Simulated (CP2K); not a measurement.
**A workflow on CH6N2Si (SMILES [H]/N=C/[SiH2]N)**

Wanted: a geometry optimisation (singlet CH6N2Si, AM1), then energy and gradient (doublet CH6N2Si−, AM1), then a geometry optimisation (doublet CH6N2Si−, AM1), then energy and gradient (singlet CH6N2Si, AM1) of CH6N2Si. 

Program for the calculation: CP2K 2026.2.

1 further run of the same task is left out (it didn't finish).

### 1 The molecule

CH6N2Si has 10 atoms, charge 0, and is taken as a singlet. SMILES: `[H]/N=C/[SiH2]N`. Geometry: relaxed at GFN2-xTB. This is one conformer, not always the lowest. The run starts from this shape.

Bond lengths: N1–C2 1.259 Å, C2–Si3 1.906 Å, Si3–N4 1.720 Å, N1–H5 1.022 Å, C2–H6 1.102 Å, Si3–H7 1.465 Å, Si3–H8 1.465 Å, N4–H9 1.009 Å, N4–H10 1.009 Å. Some angles: N1–C2–Si3 119.1°, C2–Si3–N4 115.3°, N1–C2–H6 122.3°, Si3–C2–H6 118.5°, C2–N1–H5 116.3°, C2–Si3–H7 107.3°, C2–Si3–H8 107.7°, N4–Si3–H7 106.9°, N4–Si3–H8 106.9°, Si3–N4–H9 117.2°.

### 2 A structure relaxation at AM1 (run 1)

molecule.pdb

```
HETATM    1 N    MOL A   1      -0.321   0.343  -1.781  1.00  0.00           N
HETATM    2 C    MOL A   1      -0.961  -0.173  -0.827  1.00  0.00           C
HETATM    3 Si   MOL A   1      -0.133  -0.300   0.885  1.00  0.00          SI
HETATM    4 N    MOL A   1       1.464   0.333   0.978  1.00  0.00           N
HETATM    5 H    MOL A   1      -0.807   0.390  -2.679  1.00  0.00           H
HETATM    6 H    MOL A   1      -1.989  -0.553  -0.944  1.00  0.00           H
HETATM    7 H    MOL A   1      -0.047  -1.723   1.222  1.00  0.00           H
HETATM    8 H    MOL A   1      -0.950   0.462   1.832  1.00  0.00           H
HETATM    9 H    MOL A   1       2.171  -0.112   0.412  1.00  0.00           H
HETATM   10 H    MOL A   1       1.573   1.333   0.903  1.00  0.00           H
END
```

qs.inp

```
&GLOBAL
    PROJECT qs
    RUN_TYPE GEO_OPT
    PRINT_LEVEL LOW
&END GLOBAL
&MOTION
    &GEO_OPT
        OPTIMIZER BFGS
        MAX_ITER 100
        MAX_FORCE 4.5E-04
        RMS_FORCE 3.0E-04
    &END GEO_OPT
    &PRINT
        &TRAJECTORY
            &EACH
                GEO_OPT 1
            &END EACH
        &END TRAJECTORY
        &FORCES ON
            &EACH
                GEO_OPT 1
            &END EACH
        &END FORCES
        &RESTART OFF
        &END RESTART
        &RESTART_HISTORY OFF
        &END RESTART_HISTORY
    &END PRINT
&END MOTION
&FORCE_EVAL
    METHOD QS
    &DFT
        CHARGE 0
        MULTIPLICITY 1
        &QS
            METHOD AM1
            EPS_DEFAULT 1.0E-10
            &SE
                &COULOMB
                    CUTOFF [angstrom] 50
                    RC_RANGE [angstrom] 0
                &END COULOMB
                &EXCHANGE
                    CUTOFF [angstrom] 50
                    RC_RANGE [angstrom] 0
                &END EXCHANGE
            &END SE
        &END QS
        &POISSON
            PERIODIC NONE
            POISSON_SOLVER ANALYTIC
        &END POISSON
        &SCF
            SCF_GUESS ATOMIC
            EPS_SCF 1.0E-06
            MAX_SCF 150
            ADDED_MOS 2
            &DIAGONALIZATION
                ALGORITHM STANDARD
            &END DIAGONALIZATION
            &MIXING
                METHOD DIRECT_P_MIXING
                ALPHA 0.4
            &END MIXING
        &END SCF
        &PRINT
            &MOMENTS
                PERIODIC F
                REFERENCE COM
                MAX_MOMENT 1
            &END MOMENTS
            &MULLIKEN OFF
            &END MULLIKEN
            &HIRSHFELD OFF
            &END HIRSHFELD
        &END PRINT
    &END DFT
    &SUBSYS
        &CELL
            ABC [angstrom] 12.2 11.1 12.5
            PERIODIC NONE
        &END CELL
        &TOPOLOGY
            COORD_FILE_NAME molecule.pdb
            COORD_FILE_FORMAT PDB
            CONN_FILE_FORMAT OFF
            &CENTER_COORDINATES
            &END CENTER_COORDINATES
        &END TOPOLOGY
    &END SUBSYS
&END FORCE_EVAL
```

Started as:

```console
$ OMP_NUM_THREADS=1 cp2k.psmp -i qs.inp > qs.out 2>&1
```

Log:

```text
CP2K| version string:                                       CP2K version 2026.2
[...]
 GLOBAL| Method name                                                        CP2K
[...]
 GLOBAL| Run type                                                        GEO_OPT
[...]
                             - Atoms:                                         10
[...]
                             - Spherical basis functions:                     22
[...]
 Number of electrons:                                                         24
[...]
     1 P_Mix/Diag. 0.40E+00    0.0     0.84043686       -19.6956218124 -1.97E+01
[...]
  *** SCF run converged in    17 steps ***
[...]
 ENERGY| Total FORCE_EVAL ( QS ) energy [hartree]            -26.051156569370491
[...]
 OPT| Step number                                                              0
[...]
 OPT| Total energy [hartree]                                      -26.0511565694
[...]
 OPT| Step number                                                             11
[...]
 OPT| Total energy [hartree]                                      -26.0587747165
[...]
 OPT| Step number                                                             12
[...]
 OPT| Total energy [hartree]                                      -26.0587761918
[...]
 ***                    GEOMETRY OPTIMIZATION COMPLETED                      ***
[...]
     9 DIIS/Diag.  0.16E-06    0.0     0.00000076       -26.0587761918 -1.30E-12
  *** SCF run converged in     9 steps ***
  Core-core repulsion energy [eV]:                           1418.28209343368940
  Core Hamiltonian energy [eV]:                             -1119.24194201251794
  Two-electron integral energy [eV]:                        -2016.27102641767692
  Electronic energy [eV]:                                   -2127.37745522135629
  Total energy [eV]:                                         -709.09536178766700
  Atomic reference energy [eV]:                               708.47873513451054
  Heat of formation [kcal/mol]:                               -14.21974955616647
[...]
 SE_DIPOLE| Moment [Debye]          0.40180583       0.18682219      -0.30104239
 SE_DIPOLE| Derivative [a.u.]       0.00000000       0.00000000       0.00000000
 ENERGY| Total FORCE_EVAL ( QS ) energy [hartree]            -26.058776191818630
[...]
```

Run time: 0.7 s. Hardware: 1 thread of Arm Neoverse N1, shared host; peak memory 0.14 GiB.

Steps, from the record of the run:

```csv
step,energy from the first frame kept (eV),largest force (eV/Å)
1,0.0000,0.7970
2,-0.0559,0.2999
3,-0.0603,0.1179
4,-0.0619,0.1006
5,-0.0636,0.0972
6,-0.0666,0.1704
7,-0.0683,0.1232
8,-0.0695,0.0587
9,-0.0701,0.0645
10,-0.0704,0.0648
11,-0.0706,0.0459
12,-0.0706,0.0108
13,-0.0706,0.0108
```

After the run. Bond lengths: N1–C2 1.273 Å, C2–Si3 1.824 Å, Si3–N4 1.690 Å, N1–H5 1.002 Å, C2–H6 1.114 Å, Si3–H7 1.466 Å, Si3–H8 1.465 Å, N4–H9 0.984 Å, N4–H10 0.984 Å. Some angles: N1–C2–Si3 121.3°, C2–Si3–N4 115.4°, N1–C2–H6 123.1°, Si3–C2–H6 115.7°, C2–N1–H5 116.7°, C2–Si3–H7 104.8°, C2–Si3–H8 105.1°, N4–Si3–H7 111.5°, N4–Si3–H8 111.4°, Si3–N4–H9 123.5°.

### 3 The doublet anion: energy and gradient at AM1 (run 2)

molecule.pdb

```
HETATM    1 N    MOL A   1       5.649   6.081   4.854  1.00  0.00           N
HETATM    2 C    MOL A   1       5.068   5.578   5.869  1.00  0.00           C
HETATM    3 Si   MOL A   1       5.906   5.478   7.486  1.00  0.00          SI
HETATM    4 N    MOL A   1       7.469   6.118   7.534  1.00  0.00           N
HETATM    5 H    MOL A   1       5.126   6.100   4.000  1.00  0.00           H
HETATM    6 H    MOL A   1       4.031   5.172   5.836  1.00  0.00           H
HETATM    7 H    MOL A   1       5.899   4.051   7.823  1.00  0.00           H
HETATM    8 H    MOL A   1       5.015   6.172   8.420  1.00  0.00           H
HETATM    9 H    MOL A   1       8.265   5.632   7.219  1.00  0.00           H
HETATM   10 H    MOL A   1       7.663   7.069   7.696  1.00  0.00           H
END
```

run.inp

```
&GLOBAL
  PROJECT run
  RUN_TYPE ENERGY_FORCE
  PRINT_LEVEL MEDIUM
&END GLOBAL

&FORCE_EVAL
  METHOD QUICKSTEP
  &DFT
    CHARGE -1
    MULTIPLICITY 2
    UKS T
    &QS
      METHOD AM1
      EPS_DEFAULT 1.0E-10
      &SE
        &COULOMB
          CUTOFF [angstrom] 50
          RC_RANGE [angstrom] 0
        &END COULOMB
        &EXCHANGE
          CUTOFF [angstrom] 50
          RC_RANGE [angstrom] 0
        &END EXCHANGE
      &END SE
    &END QS
    &POISSON
      PERIODIC NONE
      POISSON_SOLVER ANALYTIC
    &END POISSON
    &SCF
      SCF_GUESS ATOMIC
      EPS_SCF 1.0E-06
      MAX_SCF 100
      ADDED_MOS 4
      &DIAGONALIZATION
        ALGORITHM STANDARD
      &END DIAGONALIZATION
      &MIXING
        METHOD DIRECT_P_MIXING
        ALPHA 0.4
      &END MIXING
    &END SCF
    &PRINT
      &MOMENTS
        PERIODIC F
        REFERENCE COM
        MAX_MOMENT 1
      &END MOMENTS
      &MO ON
        ENERGIES T
        OCCUPATION_NUMBERS T
        NDIGITS 6
        &EACH
          QS_SCF 0
        &END EACH
        ADD_LAST NUMERIC
      &END MO
      &HIRSHFELD OFF
      &END HIRSHFELD
    &END PRINT
  &END DFT
  &SUBSYS
    &CELL
      ABC [angstrom] 12.2 11 12.4
      PERIODIC NONE
    &END CELL
    &TOPOLOGY
      COORD_FILE_NAME molecule.pdb
      COORD_FILE_FORMAT PDB
      CONN_FILE_FORMAT OFF
      &CENTER_COORDINATES
      &END CENTER_COORDINATES
    &END TOPOLOGY
  &END SUBSYS
  &PRINT
    &FORCES ON
    &END FORCES
  &END PRINT
&END FORCE_EVAL
```

Started as:

```console
$ OMP_NUM_THREADS=1 cp2k.psmp -i run.inp > run.out 2>&1
```

Log:

```text
CP2K| version string:                                       CP2K version 2026.2
[...]
 GLOBAL| Method name                                                        CP2K
[...]
 GLOBAL| Run type                                                   ENERGY_FORCE
[...]
                             - Atoms:                                         10
[...]
                             - Spherical basis functions:                     22
[...]
 Number of electrons:                                                         13
[...]
     1 P_Mix/Diag. 0.40E+00    0.0     0.40901955       -19.8483021291 -1.98E+01
[...]
    25 DIIS/Diag.  0.26E-06    0.0     0.00000098       -26.0346589960 -1.12E-11
  *** SCF run converged in    25 steps ***
  Core-core repulsion energy [eV]:                           1418.33495995204908
  Core Hamiltonian energy [eV]:                             -1147.51779362351999
  Two-electron integral energy [eV]:                        -1958.51253168851122
  Electronic energy [eV]:                                   -2126.77405946777571
  Total energy [eV]:                                         -708.43909951572641
  Atomic reference energy [eV]:                               708.47873513451054
  Heat of formation [kcal/mol]:                                 0.91401915523561
[...]
 SE_DIPOLE| Moment [Debye]         -2.54302119      -0.07125767      -3.81968132
 SE_DIPOLE| Derivative [a.u.]       0.00000000       0.00000000       0.00000000
 ENERGY| Total FORCE_EVAL ( QS ) energy [hartree]            -26.034658996041337
 FORCES| Atomic forces [hartree/bohr]
 FORCES|   Atom     x               y               z               |f|
 FORCES|      1  5.47594139E-02  4.17862326E-02 -7.44590699E-02   1.01433898E-01
 FORCES|      2 -3.64096009E-02 -3.96520285E-02  9.45043818E-02   1.08761301E-01
 FORCES|      3 -3.16005405E-02  1.38185949E-03 -5.27481220E-02   6.15050248E-02
 FORCES|      4  1.81424677E-02  3.05218818E-03  1.42539771E-02   2.32731788E-02
 FORCES|      5 -5.68815577E-03 -2.97591749E-03  2.53551153E-03   6.90217500E-03
 FORCES|      6  1.59736995E-03  1.13437688E-05  2.32804964E-03   2.82339061E-03
 FORCES|      7  2.08622188E-03 -3.68488055E-03  9.50198288E-03   1.04028047E-02
 FORCES|      8  6.04940220E-04 -6.03497507E-04  1.01535774E-02   1.01894699E-02
 FORCES|      9 -2.42404733E-03  1.67302036E-03 -2.65116876E-03   3.96278922E-03
 FORCES|     10 -1.06806919E-03 -9.88320396E-04 -3.41911975E-03   3.71590216E-03
 FORCES| Sum     7.14706072E-16  1.80411242E-16 -3.60822483E-16
 FORCES| Total atomic force                                       8.20698391E-16
[...]
```

Run time: 0.46 s. Hardware: 1 thread of Arm Neoverse N1, shared host; peak memory 0.14 GiB.

(Part 1 of 2 ends here.)
